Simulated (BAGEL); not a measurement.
# HF/STO-3G (density fitting with qzvpp-jkfit) run of C2H4AlF (SMILES C=[CH][AlH][F])

Aim: the vertical ionisation energy of C2H4AlF at HF/STO-3G (density fitting with qzvpp-jkfit), from 2 runs. 

The results are computed with BAGEL 1.2.2.

4 further runs of the same task are left out: 4 set aside as unsound or not needed.

### Step 1. Starting point

C2H4AlF has 8 atoms, charge 0, and is taken as a singlet. As SMILES, `C=[CH][AlH][F]`. Geometry: relaxed at PBE0-D4/def2-TZVP. This is one conformer, not always the lowest.

Bond lengths: C1–C2 1.336 Å, C2–Al3 1.926 Å, Al3–F4 1.652 Å, C1–H5 1.089 Å, C1–H6 1.089 Å, C2–H7 1.089 Å, Al3–H8 1.578 Å. Angles: C1–C2–Al3 117.9°, C2–Al3–F4 120.4°, C1–C2–H7 117.5°, Al3–C2–H7 124.6°, C2–C1–H5 121.9°, C2–C1–H6 123.0°, C2–Al3–H8 121.7°, F4–Al3–H8 117.9°, H5–C1–H6 115.1°.

### Step 2. A single-point energy at HF/STO-3G (density fitting with qzvpp-jkfit)

input.json

```json
{ "bagel" : [

{
  "title" : "molecule",
  "basis" : "sto-3g",
  "df_basis" : "qzvpp-jkfit",
  "angstrom" : true,
  "geometry" : [
    { "atom" : "C", "xyz" : [       0.611900,       1.238300,      -0.082900 ] },
    { "atom" : "C", "xyz" : [      -0.207300,       0.389100,       0.543300 ] },
    { "atom" : "Al", "xyz" : [      -0.435800,      -1.365900,      -0.215900 ] },
    { "atom" : "F", "xyz" : [      -1.430800,      -2.467800,       0.507700 ] },
    { "atom" : "H", "xyz" : [       1.139800,       0.961500,      -0.994300 ] },
    { "atom" : "H", "xyz" : [       0.802500,       2.249300,       0.272800 ] },
    { "atom" : "H", "xyz" : [      -0.698800,       0.740100,       1.449200 ] },
    { "atom" : "H", "xyz" : [       0.310600,      -1.801800,      -1.535700 ] }
  ]
},

{
  "title" : "hf"
},

{
  "title" : "print",
  "file" : "orbitals.molden",
  "orbitals" : true
}

]}
```

Run with:

```
BAGEL_NUM_THREADS=1 BAGEL input.json > input.out
```

What it wrote:

```text
* using 1 threads per process

  ===============================================================
  ===============================================================

  *** Geometry ***

  { "atom" : "C", "xyz" : [      1.156323,      2.340048,     -0.156658 ] },
  { "atom" : "C", "xyz" : [     -0.391740,      0.735292,      1.026688 ] },
  { "atom" : "Al", "xyz" : [     -0.823543,     -2.581177,     -0.407992 ] },
  { "atom" : "F", "xyz" : [     -2.703820,     -4.663466,      0.959414 ] },
  { "atom" : "H", "xyz" : [      2.153910,      1.816972,     -1.878955 ] },
  { "atom" : "H", "xyz" : [      1.516505,      4.250561,      0.515517 ] },
  { "atom" : "H", "xyz" : [     -1.320541,      1.398586,      2.738591 ] },
  { "atom" : "H", "xyz" : [      0.586949,     -3.404909,     -2.902052 ] },

  Number of auxiliary basis functions:      427

  Since a DF basis is specified, we compute 2- and 3-index integrals:
    o Being stored without compression. Storage requirement is 0.003 GB

  Number of basis functions:       28
  Number of electrons      :       38

    * METHOD: MOLECULE                             0.11

  *** RHF ***

  === Nuclear Repulsion ===
   136.2234026908

      * DIIS with orbital gradients will be used.

  === RHF iteration (sto-3g) ===
      0       -414.10799995          0.01482387           0.01
      1       -414.18334772          0.00329325           0.01
      2       -414.18700307          0.00089540           0.01
      3       -414.18739480          0.00018336           0.01
      4       -414.18740845          0.00008650           0.01
      5       -414.18741192          0.00001598           0.01
      6       -414.18741204          0.00000282           0.01
      7       -414.18741204          0.00000081           0.01
      8       -414.18741204          0.00000022           0.01
      9       -414.18741204          0.00000007           0.01
     10       -414.18741204          0.00000003           0.01
     11       -414.18741204          0.00000001           0.01
    * SCF iteration converged.

    * Permanent dipole moment:
           (   -0.117871,    -0.107828,     0.100303) a.u.

    * METHOD: HF                                   0.20

    * METHOD: PRINT                                0.00

  ===============================================================
```

It took 0.44 s on 1 thread of Arm Neoverse V2, shared host.

### Step 3. The doublet cation

input.json

```json
{ "bagel": [

{
  "title": "molecule",
  "basis": "sto-3g",
  "df_basis": "qzvpp-jkfit",
  "angstrom": true,
  "geometry": [
    { "atom": "C", "xyz": [       0.611900,       1.238300,      -0.082900 ] },
    { "atom": "C", "xyz": [      -0.207300,       0.389100,       0.543300 ] },
    { "atom": "Al", "xyz": [      -0.435800,      -1.365900,      -0.215900 ] },
    { "atom": "F", "xyz": [      -1.430800,      -2.467800,       0.507700 ] },
    { "atom": "H", "xyz": [       1.139800,       0.961500,      -0.994300 ] },
    { "atom": "H", "xyz": [       0.802500,       2.249300,       0.272800 ] },
    { "atom": "H", "xyz": [      -0.698800,       0.740100,       1.449200 ] },
    { "atom": "H", "xyz": [       0.310600,      -1.801800,      -1.535700 ] }
  ]
},

{ "title": "uhf", "charge": 1, "nopen": 1 },

{ "title": "print", "file": "orbitals.molden", "orbitals": true }

]}
```

Run with:

```
BAGEL_NUM_THREADS=1 BAGEL input.json > input.out
```

What it wrote:

```text
* using 1 threads per process

  ===============================================================
  ===============================================================

  *** Geometry ***

  { "atom" : "C", "xyz" : [      1.156323,      2.340048,     -0.156658 ] },
  { "atom" : "C", "xyz" : [     -0.391740,      0.735292,      1.026688 ] },
  { "atom" : "Al", "xyz" : [     -0.823543,     -2.581177,     -0.407992 ] },
  { "atom" : "F", "xyz" : [     -2.703820,     -4.663466,      0.959414 ] },
  { "atom" : "H", "xyz" : [      2.153910,      1.816972,     -1.878955 ] },
  { "atom" : "H", "xyz" : [      1.516505,      4.250561,      0.515517 ] },
  { "atom" : "H", "xyz" : [     -1.320541,      1.398586,      2.738591 ] },
  { "atom" : "H", "xyz" : [      0.586949,     -3.404909,     -2.902052 ] },

  Number of auxiliary basis functions:      427

  Since a DF basis is specified, we compute 2- and 3-index integrals:
    o Being stored without compression. Storage requirement is 0.003 GB

  Number of basis functions:       28
  Number of electrons      :       38

    * METHOD: MOLECULE                             0.11

  *** Open-shell HF ***

  === Nuclear Repulsion ===
   136.2234026908

      * DIIS with orbital gradients will be used.

  === UHF iteration (sto-3g) ===
      0       -413.78071868          0.04141154           0.02
      1       -413.91611067          0.01263338           0.02
      2       -413.92861136          0.00429693           0.02
      3       -413.93017518          0.00131011           0.02
      4       -413.93064614          0.00051817           0.02
      5       -413.93073430          0.00025489           0.02
      6       -413.93076856          0.00011204           0.02
      7       -413.93077398          0.00005685           0.02
      8       -413.93077577          0.00001117           0.02
      9       -413.93077584          0.00000245           0.02
     10       -413.93077585          0.00000159           0.02
     11       -413.93077585          0.00000144           0.02
     12       -413.93077586          0.00000121           0.02
     13       -413.93077586          0.00000047           0.02
     14       -413.93077586          0.00000031           0.02
     15       -413.93077586          0.00000015           0.02
     16       -413.93077586          0.00000006           0.02
     17       -413.93077586          0.00000002           0.02
     18       -413.93077586          0.00000001           0.02
    * SCF iteration converged.

    * S^2 (UHF) is 0.7542

    * Permanent dipole moment:
           (   -1.067671,    -2.468335,    -0.017174) a.u.

    * METHOD: UHF                                  0.49

    * METHOD: PRINT                                0.00

  ===============================================================
```

Run time: 0.74 s. Hardware: 1 thread of Arm Neoverse V2, shared host.

### Step 4. Outcome

Level: HF/STO-3G (density fitting with qzvpp-jkfit).

```
                                          quantity          value
                     singlet C2H4AlF: total energy  -414.18741 Eh
                    singlet C2H4AlF: dipole moment         0.48 D
                      singlet C2H4AlF: HOMO energy       -8.31 eV
                      singlet C2H4AlF: LUMO energy        7.69 eV
                    singlet C2H4AlF: HOMO–LUMO gap       16.00 eV
                      doublet cation: total energy  -413.93078 Eh
                              doublet cation: ⟨S²⟩          0.754
vertical ionisation energy (to the doublet cation)       6.983 eV
```

What this shows: The vertical ionisation energy comes to 6.98 eV (161 kcal/mol). −ε(HOMO) before ionisation, 8.31 eV, is 1.32 eV above this ionisation energy. In a minimal basis such a difference can be off by several eV, whatever the method.
